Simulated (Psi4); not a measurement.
# WH2O4 (tungstic acid): MP3/def2-SVP (core potential)

What is the vertical ionisation energy of WH2O4 (tungstic acid) at MP3/def2-SVP (core potential)? 

The results are computed with Psi4 1.11.

1 further run of the same task is left out (set aside as unsound or not needed). Runs told in other sessions of the task aren't counted.

## (1) The structure to begin with

The species is WH2O4 (7 atoms), meant as a singlet with charge 0. As SMILES, `[O]=[W](=[O])([OH])[OH]`. The shape is that of a PBE0-D4/def2-TZVP optimisation. This is one conformer, not always the lowest.

Bond lengths: O1–W2 1.704 Å, W2–O3 1.704 Å, W2–O4 1.881 Å, W2–O5 1.881 Å, O4–H6 0.960 Å, O5–H7 0.960 Å. Angles: O1–W2–O3 108.9°, O1–W2–O4 109.9°, O1–W2–O5 108.7°, O3–W2–O4 108.7°, O3–W2–O5 109.9°, O4–W2–O5 110.7°, W2–O4–H6 125.0°, W2–O5–H7 125.0°.

## (2) The energy at MP3/def2-SVP (core potential)

h2o4w.xyz

```xyz
7
H2O4W
O     -1.405490     1.320440     0.101460
W     -0.074460     0.262990     0.223380
O      0.838560     0.682730     1.599940
O     -0.678990    -1.507810     0.417510
O      0.980910     0.441080    -1.323670
H     -1.588940    -1.793310     0.309900
H      1.928400     0.593870    -1.328530
```

h2o4w_ase.py

```python
import numpy as np
from ase.calculators.psi4 import Psi4
from ase.io import read

a = read('h2o4w.xyz')
calc = Psi4(atoms=a, method='mp3', basis='def2-SVP', memory='2200MB', num_threads=1, charge=0, multiplicity=1, label='psi4-calc')
calc.psi4.set_options({'puream': True, 'e_convergence': 1e-09, 'd_convergence': 1e-08, 'scf_type': 'pk', 'num_frozen_docc': 4, 'mp_type': 'conv'})
a.calc = calc

print(f'energy: {a.get_potential_energy():.6f} eV')
```

Run with:

```sh
$ python h2o4w_ase.py
```

psi4-calc.dat, cut to the lines that bear on the results:

```text
[...]
    !!!  WARNING: ECP capability is in beta. Please check occupations closely.  !!!
[...]
  Running in c1 symmetry.
[...]
  Nuclear repulsion =  223.985924966119768
[...]
  Multiplicity = 1
[...]
  Nalpha       = 24
  Nbeta        = 24
[...]
    Number of basis functions: 98
[...]
   @RHF iter   1:  -366.26799809769471   -1.33966e+00   1.19976e-02 DIIS/ADIIS
[...]
   @RHF iter  17:  -366.87925341991178   -7.16227e-12   7.23034e-09 DIIS
[...]
    Orbital Energies [Eh]
    ---------------------
    Doubly Occupied:
       1A    -20.608175     2A    -20.608139     3A    -20.579582
       4A    -20.579545     5A     -3.609368     6A     -2.108690
       7A     -2.097914     8A     -2.086773     9A     -1.351550
      10A     -1.338685    11A     -1.243612    12A     -1.224081
      13A     -0.750637    14A     -0.750347    15A     -0.627418
      16A     -0.625988    17A     -0.619184    18A     -0.598227
      19A     -0.564486    20A     -0.548370    21A     -0.526450
      22A     -0.512951    23A     -0.496673    24A     -0.480332
[...]
  @RHF Final Energy:  -366.87925341991178
   => Energetics <=
    Nuclear Repulsion Energy =            223.9859249661197680
    One-Electron Energy =                -972.6559995753285648
    Two-Electron Energy =                 381.7908211892969916
    Total Energy =                       -366.8792534199117767
[...]
 Multipole Moments:
 ------------------------------------------------------------------------------------
     Multipole            Electronic (a.u.)      Nuclear  (a.u.)        Total (a.u.)
 ------------------------------------------------------------------------------------
 L = 1.  Multiply by 2.5417464519 to convert [e a0] to [Debye]
 Dipole X            :         -0.7697540            1.0500331            0.2802791
 Dipole Y            :          2.7145568           -3.7053642           -0.9908074
 Dipole Z            :          2.3072555           -3.1485245           -0.8412689
 Magnitude           :                                                    1.3296575
[...]
	SCS-MP2 Total Energy (a.u.)        :  -367.95863951980454
	SOS-MP2 Total Energy (a.u.)        :  -367.92432475979695
[...]
	SOS-PI-MP2 Total Energy (a.u.)     :  -368.00471486286506
[...]
	MP2 Total Energy (a.u.)            :  -368.02726903981966
[...]
	SCS-MP3 Total Energy (a.u.)        :  -367.93223554262710
[...]
	MP3 Total Energy (a.u.)            :  -367.92165313110985
[...]
```

Standard output:

```text
energy: -10011.658130 eV
```

Wall time 10 s (1 thread of AMD EPYC 9R45 (Zen 5), shared host); peak memory 0.77 GiB.

## (3) The doublet cation at the same level

h2o4w.inp

```
memory 2200 MB

molecule system {
  1 2
  O
  W 1 R2
  O 2 R3 1 A3
  O 2 R4 3 A4 1 D4
  O 2 R5 3 A5 1 D5
  H 4 R6 2 A6 3 D6
  H 5 R7 2 A7 3 D7

  R2 = 1.70432
  R3 = 1.704319
  A3 = 108.86557
  R4 = 1.88119
  A4 = 108.70112
  D4 = -119.70312
  R5 = 1.881193
  A5 = 109.89948
  D5 = 118.94507
  R6 = 0.959739
  A6 = 124.96904
  D6 = 128.95257
  R7 = 0.959743
  A7 = 124.9656
  D7 = 9.91798
  symmetry c1
  no_reorient
  no_com
}

set basis def2-SVP
set reference uhf
set puream true
set e_convergence 1e-09
set d_convergence 1e-08
set scf_type pk
set num_frozen_docc 4
set maxiter 100
set mp_type conv

energy_value = energy("mp3")
print_variables()
```

Run with:

```sh
$ psi4 h2o4w.inp h2o4w.out -n 1
```

h2o4w.out, cut to the lines that bear on the results:

```text
[...]
    !!!  WARNING: ECP capability is in beta. Please check occupations closely.  !!!
[...]
  Running in c1 symmetry.
[...]
  Nuclear repulsion =  223.985914785337428
[...]
  Multiplicity = 2
[...]
  Nalpha       = 24
  Nbeta        = 23
[...]
    Number of basis functions: 98
[...]
   @UHF iter   1:  -365.94152418573447   -1.15102e+00   1.07931e-02 DIIS/ADIIS
[...]
   @UHF iter  36:  -366.51843394229121   -6.53699e-12   7.72177e-09 DIIS
[...]
   @S^2 Observed:                1.089057728E+00
[...]
  @UHF Final Energy:  -366.51843394229121
   => Energetics <=
    Nuclear Repulsion Energy =            223.9859147853374282
    One-Electron Energy =                -960.3826045516827890
    Two-Electron Energy =                 369.8782558240541789
    Total Energy =                       -366.5184339422912103
  UHF NO Occupations:
  HONO-2 :   22  A 1.9945164
  HONO-1 :   23  A 1.8308035
  HONO-0 :   24  A 1.0000000
  LUNO+0 :   25  A 0.1691965
  LUNO+1 :   26  A 0.0054836
[...]
 Multipole Moments:
 ------------------------------------------------------------------------------------
     Multipole            Electronic (a.u.)      Nuclear  (a.u.)        Total (a.u.)
 ------------------------------------------------------------------------------------
 L = 1.  Multiply by 2.5417464519 to convert [e a0] to [Debye]
 Dipole X            :          0.0018116           -0.0016057            0.0002058
 Dipole Y            :         -3.8214939            4.0461515            0.2246576
 Dipole Z            :         -2.7330876            2.8938173            0.1607297
 Magnitude           :                                                    0.2762338
[...]
	SCS-MP2 Total Energy (a.u.)        :  -367.50382574408258
	SOS-MP2 Total Energy (a.u.)        :  -367.47272462501263
[...]
	SOS-PI-MP2 Total Energy (a.u.)     :  -367.54613160060660
[...]
	MP2 Total Energy (a.u.)            :  -367.56602798222241
[...]
	SCS-MP3 Total Energy (a.u.)        :  -367.49069337345838
[...]
	MP3 Total Energy (a.u.)            :  -367.51349849972564
[...]
```

Run time: 20 s. Hardware: 1 thread of AMD EPYC 9R45 (Zen 5), shared host; peak memory 0.77 GiB.

## (4) Results

Level: MP3/def2-SVP (core potential), 4 core orbitals frozen.

| quantity | value |
| --- | --- |
| singlet WH2O4: total energy | -367.92165 Eh |
| singlet WH2O4: HOMO energy (Hartree–Fock orbitals) | -13.07 eV |
| singlet WH2O4: LUMO energy (Hartree–Fock orbitals) | 1.92 eV |
| singlet WH2O4: HOMO–LUMO gap (Hartree–Fock orbitals) | 14.99 eV |
| singlet WH2O4: correlation energy (4 core orbitals frozen) | -1042.4 mEh |
| doublet cation: total energy | -367.51350 Eh |
| doublet cation: HOMO energy (Hartree–Fock orbitals) (highest over α and β) | -19.45 eV |
| doublet cation: LUMO energy (Hartree–Fock orbitals) (lowest over α and β) | -7.07 eV |
| doublet cation: correlation energy (4 core orbitals frozen) | -995.1 mEh |
| doublet cation: ⟨S²⟩ of the reference determinant | 1.089 |
| vertical ionisation energy (to the doublet cation) | 11.106 eV |

What this shows: Removing an electron at fixed nuclei costs 11.11 eV (256 kcal/mol). ⟨S²⟩ (doublet cation) is 1.09 where a pure doublet has 0.75: the reference is spin-contaminated.
